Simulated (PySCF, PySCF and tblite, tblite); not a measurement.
# C₆H₁₄N+: a path driven as ring inversion, and NMR exchange, part 2 of 3

PySCF and tblite. Atoms count from 0. Earlier steps stand in the parts before.

## Step 12: Shieldings, end: PBE0/pcSseg-1 in cyclohexane

What the job is given:

```
{"job": {"kind": "nmr", "xc": "PBE0", "basis": "pcSseg-1", "solvent": "cyclohexane", "pop": false}, "charge": 1, "multiplicity": 1}
C      1.828308    -0.071468     0.899586
N      1.074329     0.005526    -0.364940
C      0.217326    -1.193019    -0.599496
C     -0.973235    -1.235814     0.349569
C     -1.801104     0.038867     0.218169
C     -0.919547     1.258215     0.470132
C      0.270252     1.256866    -0.480847
H      2.483658     0.792361     0.994471
H      1.149787    -0.090378     1.747435
H      2.434653    -0.975157     0.916119
H      1.769108     0.026697    -1.117809
H     -0.144676    -1.145104    -1.629225
H      0.833339    -2.087389    -0.489742
H     -1.579203    -2.103782     0.091100
H     -0.644076    -1.368900     1.380200
H     -2.231913     0.096502    -0.782713
H     -2.623662     0.022215     0.930735
H     -1.487330     2.172173     0.298357
H     -0.587196     1.276981     1.508100
H      0.923677     2.109131    -0.285692
H     -0.090794     1.324782    -1.509746
```

Log:

```text
coarse grid: 16264 points
cycle   1  E = -291.1559746791  dE =  9.970e-01  |g| = 4.422e-01  |ddm| = 3.810e+00
cycle   2  E = -291.1370431671  dE =  1.893e-02  |g| = 5.632e-01  |ddm| = 8.377e-01
cycle   3  E = -291.2040421288  dE = -6.700e-02  |g| = 4.734e-02  |ddm| = 3.860e-01
cycle   4  E = -291.2043671500  dE = -3.250e-04  |g| = 2.360e-02  |ddm| = 4.612e-02
cycle   5  E = -291.2044863062  dE = -1.192e-04  |g| = 5.893e-03  |ddm| = 1.966e-02
cycle   6  E = -291.2044940334  dE = -7.727e-06  |g| = 6.467e-04  |ddm| = 5.594e-03
final grid: 153448 points
cycle   7  E = -291.2447252776  dE = -8.053e-05  |g| = 9.370e-03  |ddm| = 4.636e-02
cycle   8  E = -291.2447183996  dE =  6.878e-06  |g| = 1.087e-02  |ddm| = 1.603e-02
cycle   9  E = -291.2447477501  dE = -2.935e-05  |g| = 7.056e-04  |ddm| = 8.580e-03
cycle  10  E = -291.2447478423  dE = -9.219e-08  |g| = 2.469e-04  |ddm| = 7.577e-04
cycle  11  E = -291.2447478534  dE = -1.112e-08  |g| = 7.901e-05  |ddm| = 1.720e-04
cycle  12  E = -291.2447478546  dE = -1.147e-09  |g| = 1.852e-05  |ddm| = 5.613e-05
cycle  13  E = -291.2447478546  dE = -7.981e-11  |g| = 1.954e-06  |ddm| = 1.463e-05
converged SCF energy = -291.2447478546

GIAO shielding tensors (ppm)
atom      isotropic    diamagn.    paramagn.     s11        s22        s33       span
  0 C      147.894     248.796    -100.902    113.693    141.602    188.387     74.694
  1 N      200.913     324.360    -123.446    197.435    197.684    207.621     10.187
  2 C      130.319     250.451    -120.132    113.934    115.833    161.190     47.255
  3 C      165.338     249.133     -83.795    157.356    163.075    175.583     18.227
  4 C      161.220     248.109     -86.890    157.139    158.142    168.379     11.240
  5 C      165.361     249.153     -83.793    157.335    163.079    175.668     18.332
  6 C      130.421     250.372    -119.951    114.053    115.977    161.233     47.180
  7 H       28.754      28.501       0.253     24.213     25.989     36.061     11.847
  8 H       27.916      30.510      -2.595     23.650     27.820     32.277      8.627
  9 H       28.761      28.540       0.220     24.215     26.018     36.050     11.835
 10 H       26.739      31.253      -4.515     20.561     22.009     37.646     17.085
 11 H       28.249      31.261      -3.012     23.981     26.500     34.265     10.284
 12 H       28.216      30.563      -2.346     23.418     26.913     34.318     10.900
 13 H       29.655      29.242       0.413     24.501     26.763     37.701     13.200
 14 H       29.617      31.183      -1.567     25.877     28.200     34.773      8.896
 15 H       30.102      30.448      -0.346     26.116     27.716     36.474     10.358
 16 H       29.535      28.958       0.577     24.786     26.793     37.026     12.240
 17 H       29.655      29.205       0.450     24.501     26.764     37.700     13.199
 18 H       29.619      31.166      -1.547     25.872     28.208     34.778      8.906
 19 H       28.219      30.504      -2.285     23.420     26.913     34.324     10.904
 20 H       28.248      31.216      -2.968     23.977     26.499     34.268     10.291
```

Run time: 29 s. Hardware: 1 thread of Intel Xeon Platinum 8488C, shared host; peak memory 1.1 GiB.

This run: HOMO -11.50 eV, LUMO -1.50 eV.

## Step 13: Single-point energy, saddle of leg 1: PBE0/pcSseg-1 in cyclohexane

What the job is given:

```
{"job": {"kind": "sp", "xc": "PBE0", "basis": "pcSseg-1", "solvent": "cyclohexane", "pop": false}, "charge": 1, "multiplicity": 1}
C      2.368634    -0.083916    -0.215591
N      0.902182    -0.031406    -0.315660
C      0.234597    -1.171735     0.356325
C     -1.167074    -1.293597    -0.213580
C     -1.961944     0.022835    -0.135041
C     -1.175325     1.298499     0.245974
C      0.363784     1.229617     0.240563
H      2.814144     0.782739    -0.701035
H      2.665384    -0.090708     0.832030
H      2.746415    -0.986092    -0.693449
H      0.639868    -0.077111    -1.307781
H      0.799523    -2.087175     0.172909
H      0.218173    -0.978600     1.430259
H     -1.090155    -1.618500    -1.253958
H     -1.696921    -2.080484     0.320840
H     -2.444301     0.183654    -1.098368
H     -2.766088    -0.092719     0.589241
H     -1.489611     2.095598    -0.426530
H     -1.481005     1.606615     1.244798
H      0.745541     1.309616     1.260792
H      0.774181     2.062871    -0.332737
```

Log:

```text
coarse grid: 16264 points
cycle   1  E = -291.1426785036  dE =  9.781e-01  |g| = 4.271e-01  |ddm| = 3.818e+00
cycle   2  E = -291.1271657220  dE =  1.551e-02  |g| = 5.379e-01  |ddm| = 8.049e-01
cycle   3  E = -291.1872619568  dE = -6.010e-02  |g| = 4.988e-02  |ddm| = 3.638e-01
cycle   4  E = -291.1876697882  dE = -4.078e-04  |g| = 2.038e-02  |ddm| = 4.619e-02
cycle   5  E = -291.1877580419  dE = -8.825e-05  |g| = 5.965e-03  |ddm| = 1.795e-02
cycle   6  E = -291.1877662007  dE = -8.159e-06  |g| = 8.700e-04  |ddm| = 5.831e-03
final grid: 153448 points
cycle   7  E = -291.2297661804  dE = -5.782e-05  |g| = 9.779e-03  |ddm| = 3.406e-02
cycle   8  E = -291.2297600362  dE =  6.144e-06  |g| = 1.105e-02  |ddm| = 1.668e-02
cycle   9  E = -291.2297908617  dE = -3.083e-05  |g| = 7.309e-04  |ddm| = 9.048e-03
cycle  10  E = -291.2297909646  dE = -1.030e-07  |g| = 2.484e-04  |ddm| = 7.241e-04
cycle  11  E = -291.2297909766  dE = -1.195e-08  |g| = 5.794e-05  |ddm| = 1.586e-04
cycle  12  E = -291.2297909771  dE = -5.434e-10  |g| = 2.202e-05  |ddm| = 4.868e-05
converged SCF energy = -291.2297909771
```

It took 14 s on 1 thread of Intel Xeon Platinum 8488C, shared host; peak memory 0.76 GiB.

Key values: HOMO -10.97 eV, LUMO -1.53 eV.

Single-point energy, minimum 1: PBE0/pcSseg-1 in cyclohexane:

What the job is given:

```
{"job": {"kind": "sp", "xc": "PBE0", "basis": "pcSseg-1", "solvent": "cyclohexane", "pop": false}, "charge": 1, "multiplicity": 1}
C      2.331704    -0.063983    -0.133797
N      0.863683    -0.025408    -0.209181
C      0.219054    -1.154196     0.505760
C     -1.240169    -1.276796     0.056017
C     -1.827142     0.102255    -0.276843
C     -1.175208     1.165476     0.601066
C      0.321391     1.271974     0.286510
H      2.757806     0.800239    -0.640609
H      2.646526    -0.051189     0.908547
H      2.712075    -0.969204    -0.603898
H      0.589364    -0.116602    -1.193031
H      0.764845    -2.074594     0.293378
H      0.292116    -0.954075     1.575889
H     -1.316506    -1.930539    -0.813226
H     -1.808762    -1.742454     0.859850
H     -1.676444     0.348441    -1.330393
H     -2.901879     0.093337    -0.107765
H     -1.642573     2.134586     0.434999
H     -1.330426     0.905915     1.648224
H      0.878273     1.552246     1.182257
H      0.503775     2.027562    -0.479620
```

Log:

```text
coarse grid: 16264 points
cycle   1  E = -291.1498709212  dE =  9.911e-01  |g| = 4.308e-01  |ddm| = 3.821e+00
cycle   2  E = -291.1333995084  dE =  1.647e-02  |g| = 5.449e-01  |ddm| = 8.082e-01
cycle   3  E = -291.1952707901  dE = -6.187e-02  |g| = 4.958e-02  |ddm| = 3.647e-01
cycle   4  E = -291.1956648824  dE = -3.941e-04  |g| = 2.124e-02  |ddm| = 4.599e-02
cycle   5  E = -291.1957606577  dE = -9.578e-05  |g| = 6.026e-03  |ddm| = 1.835e-02
cycle   6  E = -291.1957688774  dE = -8.220e-06  |g| = 9.212e-04  |ddm| = 5.907e-03
final grid: 153448 points
cycle   7  E = -291.2377350540  dE = -6.570e-05  |g| = 9.618e-03  |ddm| = 3.975e-02
cycle   8  E = -291.2377284968  dE =  6.557e-06  |g| = 1.100e-02  |ddm| = 1.640e-02
cycle   9  E = -291.2377588683  dE = -3.037e-05  |g| = 7.699e-04  |ddm| = 8.960e-03
cycle  10  E = -291.2377589829  dE = -1.146e-07  |g| = 2.576e-04  |ddm| = 7.755e-04
cycle  11  E = -291.2377589957  dE = -1.288e-08  |g| = 6.369e-05  |ddm| = 1.694e-04
cycle  12  E = -291.2377589964  dE = -6.660e-10  |g| = 2.293e-05  |ddm| = 5.037e-05
converged SCF energy = -291.2377589964
```

Run time: 14 s. Hardware: 1 thread of Intel Xeon Platinum 8488C, shared host; peak memory 0.76 GiB.

In short: HOMO -11.38 eV, LUMO -1.55 eV.

## Step 14: The path in numbers

What the job is given:

```
{"job": {"smiles": "C[NH+]1CCCCC1", "charge": 1, "mult": 1, "motion": "ring", "what": "6-membered ring", "atoms": [1, 2, 3, 4, 5, 6], "ring": [1, 2, 3, 4, 5, 6], "study": "path", "level": {"kind": "nmr", "xc": "PBE0", "basis": "pcSseg-1", "solvent": "cyclohexane"}, "fields": [100, 300, 500], "first": 3, "seed": 31, "kind": "path"}, "charge": 1, "multiplicity": 1}
C      2.372174    -0.049010     0.091521
N      0.929354     0.001798    -0.193079
C      0.233770    -1.236077     0.245966
C     -1.227332    -1.202865    -0.183791
C     -1.923504     0.023883     0.398323
C     -1.173173     1.286594    -0.015352
C      0.286909     1.198519     0.410282
H      2.862455     0.852341    -0.271815
H      2.531627    -0.125486     1.165809
H      2.824249    -0.912906    -0.392479
H      0.798328     0.073337    -1.209280
H      0.743806    -2.098467    -0.187476
H      0.308904    -1.296519     1.333728
H     -1.294800    -1.188411    -1.273891
H     -1.714900    -2.113509     0.161948
H     -2.951127     0.070384     0.042798
H     -1.952637    -0.049199     1.486314
H     -1.238483     1.422638    -1.097208
H     -1.621616     2.162459     0.451798
H      0.362046     1.109059     1.496044
H      0.835029     2.088381     0.094875
```

Log:

```text
stationary points (kcal/mol above the start)
  n  kind          group   xTB      DFT    lowest mode
  0  minimum      Cs       0.00     0.00     151.0
  1  saddle       C1      10.72    11.45    -229.5
  2  intermediate C1       5.34     6.26     105.7
  3  saddle       C1      13.70    13.40    -162.3
  4  minimum      Cs       2.68     1.57     166.8

GFN2-xTB energies: T/K, barrier G, reaction G (kcal/mol), k forward, k back (1/s)
 150.00    13.69     2.92   7.12e-08    0.00129
 200.00    13.71     2.94     0.0088       14.2
 250.00    13.75     2.95       9.85   3.74e+03
 298.15    13.83     2.97        907   1.36e+05
 350.00    13.93     2.99    2.9e+04   2.13e+06
 400.00    14.05     3.01   3.47e+05   1.52e+07
 500.00    14.33     3.05   1.09e+07   2.34e+08

PBE0/pcSseg-1 + D3(BJ), IEF-PCM cyclohexane energies: T/K, barrier G, reaction G (kcal/mol), k forward, k back (1/s)
 150.00    13.39     1.82   1.94e-07   8.67e-05
 200.00    13.41     1.83     0.0186       1.86
 250.00    13.45     1.85       17.7        731
 298.15    13.53     1.86   1.47e+03   3.41e+04
 350.00    13.63     1.88    4.3e+04   6.46e+05
 400.00    13.75     1.90   4.81e+05   5.28e+06
 500.00    14.03     1.94   1.37e+07   9.73e+07
```

Barriers by level (kcal/mol; entropies in cal/(mol K)). Zero-point and thermal terms come from xTB in every row. ΔG‡ leaves symmetry out; the rate counts equivalent paths (a factor of 2) and all 2 saddles; effective ΔG‡, where given, is the barrier that would give that rate by Eyring's equation alone:

```csv
level,ΔE‡,with zero-point,ΔH‡,ΔS‡,ΔG‡ (298 K),ΔE of reaction,k at 298 K (1/s),effective ΔG‡
GFN2-xTB,13.70,13.81,13.55,-0.9,13.83,2.68,9.1e+02,13.42
"PBE0/pcSseg-1 + D3(BJ), IEF-PCM cyclohexane",13.40,13.51,13.25,-0.9,13.53,1.57,1.5e+03,13.13
```

Sites that the driver pairs across this motion, and where their lines would merge (no couplings; faster rotations, inversion at nitrogen or exchange between molecules can average them sooner):

```csv
nucleus,sites: shielding (ppm),proton frequency (MHz),spread (Hz),coalescence (K),lines at 298 K
¹³C,"C3, C5: 157.9; C3, C5 (end): 165.3",500,932,not given,–
¹³C,C0: 141.1; C0 (end): 147.9,500,850,not given,–
¹⁵N,N1: 188.5; N1 (end): 200.9,500,630,not given,–
¹H,H10: 27.81; H10 (end): 26.74,500,537,not given,–
¹³C,"C2, C6: 127.4; C2, C6 (end): 130.4",500,378,not given,–
¹H,H16: 30.16; H16 (end): 29.54,500,312,not given,–
¹H,"H12, H19: 28.75; H12, H19 (end): 28.22",500,268,not given,–
¹H,H15: 29.57; H15 (end): 30.10,500,267,not given,–
```

A dash: the driver gave no coalescence for this row (it judged the minor form too scarce).

Rows that set an atom against itself at the end compare its shielding in the two forms.

## Step 15: Shieldings, start: LC-wPBE/pcSseg-1 in cyclohexane

What the job is given:

```
{"job": {"kind": "nmr", "xc": "LC-wPBE", "basis": "pcSseg-1", "solvent": "cyclohexane", "pop": false}, "charge": 1, "multiplicity": 1}
C      2.372174    -0.049010     0.091521
N      0.929354     0.001798    -0.193079
C      0.233770    -1.236077     0.245966
C     -1.227332    -1.202865    -0.183791
C     -1.923504     0.023883     0.398323
C     -1.173173     1.286594    -0.015352
C      0.286909     1.198519     0.410282
H      2.862455     0.852341    -0.271815
H      2.531627    -0.125486     1.165809
H      2.824249    -0.912906    -0.392479
H      0.798328     0.073337    -1.209280
H      0.743806    -2.098467    -0.187476
H      0.308904    -1.296519     1.333728
H     -1.294800    -1.188411    -1.273891
H     -1.714900    -2.113509     0.161948
H     -2.951127     0.070384     0.042798
H     -1.952637    -0.049199     1.486314
H     -1.238483     1.422638    -1.097208
H     -1.621616     2.162459     0.451798
H      0.362046     1.109059     1.496044
H      0.835029     2.088381     0.094875
```

Log:

```text
coarse grid: 16264 points
cycle   1  E = -291.3155184598  dE =  1.620e+00  |g| = 4.748e-01  |ddm| = 3.755e+00
cycle   2  E = -291.3483874745  dE = -3.287e-02  |g| = 4.104e-01  |ddm| = 7.350e-01
cycle   3  E = -291.3810895250  dE = -3.270e-02  |g| = 4.745e-02  |ddm| = 2.370e-01
cycle   4  E = -291.3816448271  dE = -5.553e-04  |g| = 1.984e-02  |ddm| = 6.657e-02
cycle   5  E = -291.3817346839  dE = -8.986e-05  |g| = 3.238e-03  |ddm| = 1.731e-02
cycle   6  E = -291.3817375584  dE = -2.875e-06  |g| = 6.560e-04  |ddm| = 4.600e-03
final grid: 153448 points
cycle   7  E = -291.4325501248  dE = -7.670e-05  |g| = 5.576e-03  |ddm| = 3.214e-02
cycle   8  E = -291.4325546251  dE = -4.500e-06  |g| = 3.870e-03  |ddm| = 7.590e-03
cycle   9  E = -291.4325580585  dE = -3.433e-06  |g| = 4.288e-04  |ddm| = 2.706e-03
cycle  10  E = -291.4325581048  dE = -4.628e-08  |g| = 2.559e-04  |ddm| = 6.206e-04
cycle  11  E = -291.4325581181  dE = -1.335e-08  |g| = 3.865e-05  |ddm| = 2.031e-04
cycle  12  E = -291.4325581244  dE = -6.295e-09  |g| = 1.130e-05  |ddm| = 5.886e-05
cycle  13  E = -291.4325581245  dE = -4.309e-11  |g| = 3.335e-06  |ddm| = 2.070e-05
converged SCF energy = -291.4325581245

GIAO shielding tensors (ppm)
atom      isotropic    diamagn.    paramagn.     s11        s22        s33       span
  0 C      145.660     244.436     -98.776    114.452    129.164    193.365     78.913
  1 N      200.466     326.274    -125.808    189.799    190.796    220.805     31.006
  2 C      133.274     250.538    -117.265    110.608    122.482    166.731     56.124
  3 C      164.506     248.303     -83.797    161.643    163.340    168.536      6.893
  4 C      167.878     248.249     -80.371    164.180    164.582    174.872     10.692
  5 C      164.519     248.301     -83.783    161.653    163.358    168.546      6.893
  6 C      133.270     250.481    -117.211    110.598    122.471    166.741     56.144
  7 H       28.589      27.468       1.121     23.860     25.943     35.963     12.103
  8 H       28.729      28.139       0.590     24.721     26.347     35.119     10.398
  9 H       28.585      27.476       1.109     23.857     25.937     35.962     12.105
 10 H       27.963      34.713      -6.750     21.634     25.840     36.416     14.783
 11 H       28.216      31.070      -2.853     22.724     27.828     34.097     11.372
 12 H       28.842      32.068      -3.226     24.707     27.895     33.925      9.218
 13 H       30.097      31.172      -1.075     25.946     27.868     36.477     10.531
 14 H       29.492      29.087       0.405     24.207     26.717     37.551     13.344
 15 H       29.693      28.956       0.737     24.609     26.770     37.699     13.090
 16 H       30.246      30.479      -0.233     26.426     27.448     36.863     10.437
 17 H       30.091      31.143      -1.052     25.938     27.861     36.474     10.537
 18 H       29.495      29.058       0.437     24.211     26.720     37.553     13.341
 19 H       28.847      32.040      -3.193     24.711     27.901     33.929      9.219
 20 H       28.213      31.018      -2.805     22.721     27.822     34.094     11.373
```

Wall time 35 s (1 thread of Intel Xeon Platinum 8488C, shared host); peak memory 1 GiB.

This run: HOMO -14.28 eV, LUMO 0.86 eV.

## Step 16: Single-point energy, saddle of leg 2: LC-wPBE/pcSseg-1 in cyclohexane

What the job is given:

```
{"job": {"kind": "sp", "xc": "LC-wPBE", "basis": "pcSseg-1", "solvent": "cyclohexane", "pop": false}, "charge": 1, "multiplicity": 1}
C      2.266735    -0.015888     0.274133
N      0.972230     0.001913    -0.435834
C      0.240580    -1.299849    -0.190555
C     -1.262399    -1.236008     0.126310
C     -1.900576     0.094442    -0.239941
C     -1.102813     1.182369     0.462060
C      0.257523     1.312201    -0.201917
H      2.870073     0.842218    -0.018462
H      2.095262     0.020140     1.349002
H      2.819984    -0.922210     0.032156
H      1.191830    -0.001007    -1.433195
H      0.394293    -1.912307    -1.079918
H      0.739272    -1.799307     0.640131
H     -1.758238    -2.053528    -0.395018
H     -1.411925    -1.395081     1.194950
H     -1.900278     0.254758    -1.319294
H     -2.935189     0.100044     0.096753
H     -1.599859     2.149040     0.390660
H     -1.002299     0.937588     1.520208
H      0.904496     1.949486     0.401345
H      0.121297     1.790984    -1.173574
```

Log:

```text
coarse grid: 16264 points
cycle   1  E = -291.2930913162  dE =  1.565e+00  |g| = 4.771e-01  |ddm| = 3.744e+00
cycle   2  E = -291.3259605867  dE = -3.287e-02  |g| = 4.151e-01  |ddm| = 7.581e-01
cycle   3  E = -291.3595074891  dE = -3.355e-02  |g| = 4.886e-02  |ddm| = 2.417e-01
cycle   4  E = -291.3600840268  dE = -5.765e-04  |g| = 2.076e-02  |ddm| = 6.605e-02
cycle   5  E = -291.3601834140  dE = -9.939e-05  |g| = 3.423e-03  |ddm| = 1.822e-02
cycle   6  E = -291.3601866653  dE = -3.251e-06  |g| = 6.496e-04  |ddm| = 4.738e-03
final grid: 153448 points
cycle   7  E = -291.4113826232  dE = -7.024e-05  |g| = 5.430e-03  |ddm| = 3.042e-02
cycle   8  E = -291.4113867951  dE = -4.172e-06  |g| = 3.747e-03  |ddm| = 7.059e-03
cycle   9  E = -291.4113900515  dE = -3.256e-06  |g| = 3.516e-04  |ddm| = 2.676e-03
cycle  10  E = -291.4113900792  dE = -2.773e-08  |g| = 2.185e-04  |ddm| = 4.987e-04
cycle  11  E = -291.4113900889  dE = -9.702e-09  |g| = 3.968e-05  |ddm| = 1.659e-04
cycle  12  E = -291.4113900893  dE = -4.312e-10  |g| = 1.041e-05  |ddm| = 5.413e-05
converged SCF energy = -291.4113900893
```

It took 18 s on 1 thread of Intel Xeon Platinum 8488C, shared host; peak memory 0.79 GiB.

This run: HOMO -14.17 eV, LUMO 0.54 eV.

[end of part 2 of 3]
